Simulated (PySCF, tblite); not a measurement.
# C₅H₃FNSe radical: geometry, infrared bands and EPR parameters

Aim: predict the infrared bands and EPR parameters of C₅H₃FNSe radical (`C=Cc1[c]c(F)[se]n1`).

The runs use tblite 0.8.0 and PySCF 2.14.0, with density-fitted response routines of our own; the level of theory stands in each step. All values are computed, except where a source is named. Atoms count from 0, in the outputs and in this text.

## (1) Starting geometry

11 atoms, charge 0, multiplicity 2; geometry from: force field or distance geometry start.

Bonds of the start (Å): C0–C1 1.33, C1–C2 1.47, C2–C3 1.35, C3–C4 1.35, C4–F5 1.36, C4–Se6 1.80, Se6–N7 1.72, N7–C2 1.33, C0–H8 1.09, C0–H9 1.06, C1–H10 1.08.

## (2) Geometry optimisation with GFN2-xTB

What the job is given:

```
{"job": {"kind": "relax", "xc": "GFN2-xTB", "basis": "xTB"}, "charge": 0, "multiplicity": 2}
C      2.001400     0.630000    -0.096200
C      1.323300    -0.514500    -0.028400
C     -0.144000    -0.528900     0.031800
C     -0.893500     0.596700    -0.010600
C     -2.232600     0.475700     0.053100
F     -3.126800     1.498600     0.021800
Se    -2.514300    -1.304100     0.137100
N     -0.830100    -1.668400     0.109700
H      1.460600     1.576000    -0.122900
H      3.064200     0.674300    -0.127000
H      1.897400    -1.432600     0.005600
```

Launch:

```
$ OMP_NUM_THREADS=1 python probes_run.py task.json out
```

This one command runs all jobs of the session in turn.

The log of the run:

```text
step      E/eV     max force
  0    -623.13458    3.274
  1    -623.39237    1.506
  2    -623.45349    0.533
  3    -623.47204    0.344
  4    -623.47637    0.248
  5    -623.48042    0.244
  6    -623.48635    0.211
  7    -623.48828    0.206
  8    -623.49070    0.106
  9    -623.49148    0.103
 10    -623.49243    0.131
 11    -623.49348    0.123
 12    -623.49457    0.107
 13    -623.49512    0.061
 14    -623.49543    0.062
 15    -623.49584    0.078
 16    -623.49653    0.096
 17    -623.49743    0.103
 18    -623.49832    0.087
 19    -623.49917    0.088
 20    -623.50001    0.099
 21    -623.50076    0.090
 22    -623.50118    0.044
 23    -623.50130    0.020
 24    -623.50134    0.013
 25    -623.50135    0.011
 26    -623.50136    0.006
```

Step by step:

```
step  energy from step 0 (eV)  largest force (eV/Å)
   0                   0.0000                3.2736
   1                  -0.2578                1.5061
   2                  -0.3189                0.5326
   3                  -0.3375                0.3441
   4                  -0.3418                0.2482
   5                  -0.3458                0.2438
   6                  -0.3518                0.2112
   7                  -0.3537                0.2056
   8                  -0.3561                0.1060
   9                  -0.3569                0.1033
  10                  -0.3578                0.1306
  11                  -0.3589                0.1225
  12                  -0.3600                0.1067
  13                  -0.3605                0.0605
  14                  -0.3609                0.0620
  15                  -0.3613                0.0777
  16                  -0.3619                0.0957
  17                  -0.3628                0.1030
  18                  -0.3637                0.0867
  19                  -0.3646                0.0880
  20                  -0.3654                0.0995
  21                  -0.3662                0.0895
  22                  -0.3666                0.0441
  23                  -0.3667                0.0203
  24                  -0.3668                0.0132
  25                  -0.3668                0.0111
  26                  -0.3668                0.0058
```

Distances of close pairs at the start and the end, largest changes first:

```
  bond  before (Å)  after (Å)  change (Å)
C4–Se6       1.804      1.916      +0.112
Se6–N7       1.723      1.798      +0.075
 C2–C3       1.353      1.413      +0.060
 C4–F5       1.359      1.320      -0.039
 C1–C2       1.469      1.445      -0.023
 C2–N7       1.332      1.310      -0.022
 C3–C4       1.346      1.326      -0.020
 C0–H8       1.090      1.078      -0.012
```

The final coordinates are the input of the step that follows.

## (3) Infrared spectrum with GFN2-xTB

What the job is given:

```
{"job": {"kind": "ir", "xc": "GFN2-xTB", "basis": "xTB"}, "charge": 0, "multiplicity": 2}
C      2.044817     0.631887    -0.096923
C      1.328886    -0.484828    -0.021030
C     -0.115640    -0.479177     0.024617
C     -0.916326     0.684764    -0.006885
C     -2.229335     0.502956     0.043042
F     -3.220856     1.374112     0.032427
Se    -2.572118    -1.379501     0.145955
N     -0.788132    -1.601126     0.100853
H      1.565856     1.597400    -0.127366
H      3.120049     0.617960    -0.130773
H      1.788225    -1.461776     0.010120
```

The log of the run:

```text
mode    cm-1     km/mol
  1      93.1      0.59
  2     150.4      0.63
  3     181.8      0.01
  4     258.1     11.90
  5     262.3      5.22
  6     322.2      0.14
  7     414.2      2.46
  8     464.3      3.07
  9     498.0     20.63
 10     507.3      4.82
 11     573.3     11.24
 12     705.5      7.34
 13     706.8     25.35
 14     896.6      9.43
 15     933.5     11.19
 16    1001.6    134.12
 17    1006.7     25.51
 18    1065.7    107.25
 19    1248.0      3.77
 20    1330.6     19.12
 21    1380.5     14.36
 22    1436.0     28.97
 23    1599.2    130.02
 24    1657.0      0.76
 25    3088.8      2.52
 26    3099.2     10.80
 27    3139.5     22.64
```

Which atoms move in the most intense modes:

```
cm⁻¹  km/mol                                atoms
 498    20.6                     C4 43 %, F5 28 %
 707    25.4                              N7 84 %
1002   134.1  C3 26 %, C4 18 %, F5 12 %, H10 12 %
1007    25.5                    H10 53 %, H8 38 %
1066   107.2  C3 25 %, F5 20 %, C4 18 %, H10 13 %
1436    29.0                     C2 54 %, N7 19 %
1599   130.0                     C4 56 %, C3 37 %
3140    22.6                     H9 72 %, H8 16 %
```

## (4) EPR parameters: B3LYP/def2-TZVP-core+pcH-1

Same as in step 3 but for these lines:

```diff
@@ -1,2 +1,2 @@
-{"job": {"kind": "ir", "xc": "GFN2-xTB", "basis": "xTB"}, "charge": 0, "multiplicity": 2}
+{"job": {"kind": "epr", "basis": "pcH-1"}, "charge": 0, "multiplicity": 2}
 C      2.044817     0.631887    -0.096923
```

With the program's defaults for keys left out, this is: UKS B3LYP, def2-TZVP-core on Se, pcH-1 on C F H N, non-relativistic, mean-field spin-orbit, GIAO.

The log of the run:

```text
UKS, coarse grid
  cycle   1  E = -2748.29593647  |g| = 1.52e+00
  cycle   2  E = -2748.10658592  |g| = 1.00e+00
  cycle   3  E = -2748.11719970  |g| = 7.97e-01
  cycle   4  E = -2748.37252751  |g| = 2.78e-01
  cycle   5  E = -2748.40394321  |g| = 9.87e-02
  cycle   6  E = -2748.40762513  |g| = 4.57e-02
  cycle   7  E = -2748.40869794  |g| = 1.73e-02
  cycle   8  E = -2748.40881469  |g| = 3.25e-03
  cycle   9  E = -2748.40882217  |g| = 2.21e-03
  cycle  10  E = -2748.40882704  |g| = 1.05e-03
  cycle  11  E = -2748.40882805  |g| = 5.76e-04
UKS, final grid
  cycle   1  E = -2748.40881753  |g| = 7.20e-04
  cycle   2  E = -2748.40881713  |g| = 1.26e-03
  cycle   3  E = -2748.40881792  |g| = 2.58e-04
  cycle   4  E = -2748.40881797  |g| = 1.49e-04
  cycle   5  E = -2748.40881802  |g| = 1.13e-04
  cycle   6  E = -2748.40881804  |g| = 3.27e-05
  cycle   7  E = -2748.40881804  |g| = 2.20e-05
E = -2748.40881804 Eh   <S^2> = 0.7582 (exact 0.7500)
g shifts (ppm)      1          2          3
  rmc          -173       -173       -173
  gc             55         32         24
  oz_so      -23150      -7986       3572
  total      -23268      -8120       3430
hyperfine (MHz)  atom isotope    a_iso     a_fc   dipolar eigenvalues
    0   13C       4.92       5.04     -2.62     -0.04      2.66
    1   13C      -1.92      -1.92     -1.17     -0.30      1.47
    2   13C      16.83      16.56     -9.32     -3.38     12.69
    3   13C     358.56     360.86    -74.34    -58.65    133.00
    4   13C       8.85       8.85    -16.97     -4.36     21.33
    5   19F      30.31      31.20    -40.09     -4.77     44.87
    6  77Se       6.14       4.03    -63.92    -50.28    114.20
    7   14N      -4.43      -4.23     -5.18     -3.66      8.84
    8    1H       3.85       3.84     -5.66     -3.73      9.40
    9    1H       2.91       2.95     -1.44     -0.85      2.29
   10    1H      -2.00      -2.01     -1.85     -1.12      2.97
```

It took 3.2 min on 1 thread of Arm Neoverse V2, shared host; peak memory 1.3 GiB.

Principal g values 1.97905, 1.99420, 2.00575; g(iso) = 1.99300, against 2.00232 for a free electron.

Hyperfine couplings, nucleus by nucleus at this fixed geometry (no averaging over rotations):

```
nuclei  isotope  a(iso) (MHz)  a(iso) (G, at g = 2.0023)  largest dipolar term (MHz)
    C3      13C         358.6                      127.9                       133.0
    F5      19F          30.3                       10.8                        44.9
    C2      13C          16.8                        6.0                        12.7
    C4      13C           8.9                        3.2                        21.3
   Se6     77Se           6.1                        2.2                       114.2
    C0      13C           4.9                        1.8                         2.7
    N7      14N          -4.4                       -1.6                         8.8
    H8       1H           3.8                        1.4                         9.4
    H9       1H           2.9                        1.0                         2.3
   H10       1H          -2.0                       -0.7                         3.0
    C1      13C          -1.9                       -0.7                         1.5
```

Mulliken spin populations:

```
atom  value (e)
  C0      -0.01
  C1       0.01
  C2      -0.04
  C3       0.92
  C4      -0.09
  F5       0.00
 Se6       0.10
  N7       0.09
  H8       0.00
  H9       0.00
 H10       0.00
```

In first order the couplings over 0.8 MHz of 19F, 14N, 1H give 48 distinct lines over 17.1 G.

Orbitals, density, ELF and potential are computed afterwards from the orbital file.

ELF in a plane through or near 11 of the atoms.

Ten even steps from ' ' (0.00) to '@' (1.00):
```
                                                        
                                                        
                                                        
                  --==..      ..        ::::..          
                ==@@@@##    --==--    --****==..        
                ##@@@@@@....##%%**..  ++%%%%##==..      
        --++--::**@@@@@@..::%%@@##==..++++##%%##::      
      ::@@@@@@%%**%%@@##  --%%++==%%==++####%%##::      
      ++@@@@@@@@..**++--  --##--++%%::==++====--..      
      ++@@@@@@@@==--%%++--==%%%%==**::--**--            
      ..%%@@%%**==%%--::%%--..##--..++%%##++..          
        ..::..  ..++..--@@--++**--::--::::--==::        
                **@@@@**++==####**##::**##--**++..      
              --@@@@@@%%....**--..%%::****::####--      
              ++@@@@@@##  --%%%%##**--::--**%%**::      
              ::%%@@@@..  ==%%@@%%--..==##%%##++..      
                ..--::    --##%%**..  ..==++==::        
                            --==::      ......          
                                                        
                                                        
```
The map spans 11.5 Å across and 8.3 Å up, centred on the molecule. Atoms in the plane (x, y in Å): C0 (-2.1, 0.6), C1 (-1.3, -0.5), C2 (0.1, -0.5), C3 (0.9, 0.7), C4 (2.2, 0.6), F5 (3.2, 1.5), Se6 (2.6, -1.3), N7 (0.9, -1.6), H8 (-1.6, 1.5), H9 (-3.1, 0.5), H10 (-1.7, -1.5).

log10 of the density (e/Å³) in the same plane.

Ten even steps from ' ' (-4.0) to '@' (2.6):
```
                                                        
                                                        
                ..........  ......    ..::::....        
            ....::::::::::::::::::::::--------::..      
        ....::::--====----::----------==++++====::..    
      ....::----==++++==----==========++******==--::    
      ..::--====++****++======++++++++**##@@##++==::    
    ..::--==++++******++====++************##**++--::    
    ..::==++******%%**++==++**####**####**++++==--..    
    ..::--++**********++++++************++++==--::..    
    ..::--====++++**********##**++++++**++++==--::..    
      ..::----==++++####****##**++++++****++++==--::    
        ..::----==******++++**********%%%%##++==--::..  
          ..::--==****++==++**####****%%%%**++==--::..  
          ..::--==++++======++****++++****++++==--::..  
            ..::--====----==++++++++==++++++==--::..    
            ....::::::::::--========--======--::::..    
                ..........::--------::::::::::::..      
                          ....::::..............        
                                                        
```
The map spans 11.5 Å across and 8.3 Å up, centred on the molecule. Atoms in the plane (x, y in Å): C0 (-2.1, 0.6), C1 (-1.3, -0.5), C2 (0.1, -0.5), C3 (0.9, 0.7), C4 (2.2, 0.6), F5 (3.2, 1.5), Se6 (2.6, -1.3), N7 (0.9, -1.6), H8 (-1.6, 1.5), H9 (-3.1, 0.5), H10 (-1.7, -1.5).

On the surface of density 0.002 e/bohr³ the electrostatic potential runs from -1.21 V near N7 to 1.26 V near Se6.

The spin density lies nearest to C3 69 %; Se6 9 %; N7 8 %; C4 7 % (both signs).

## (5) Outcome

| quantity | value |
| --- | --- |
| strongest single infrared mode (GFN2-xTB) | 1002 cm⁻¹, 134 km/mol |
| zero-point energy (GFN2-xTB) | 40.1 kcal/mol |
| g(iso) (B3LYP) | 1.99300 |
| ⟨S²⟩ | 0.758 (exact 0.75) |
| largest a(iso) | 13C on C3, 358.6 MHz |
| potential on the surface of density 0.002 e/bohr³, 1st and 99th percentile | -1.21 V and 1.26 V |

**Reading.** Relaxing lowered the energy by 0.367 eV in 26 steps; the close pair that moved most is C4–Se6, from 1.804 to 1.916 Å. No mode is imaginary among the 27: a minimum at this level. The strongest single mode, at 1002 cm⁻¹, is spread over many atoms; the largest shares are those of C3, C4. GFN2-xTB is a fitted tight-binding method: band positions and strengths are rough. Its intensities can rank the bands wrongly. Most of the unpaired spin sits on C3 (0.92 e). The isotropic g lies 9.3 ppt below the free-electron value. The hyperfine terms hold no scalar relativity, which the heavier nuclei need. The conformer search found further structures of the same energy, which may be mirror or relabelled copies of this one.
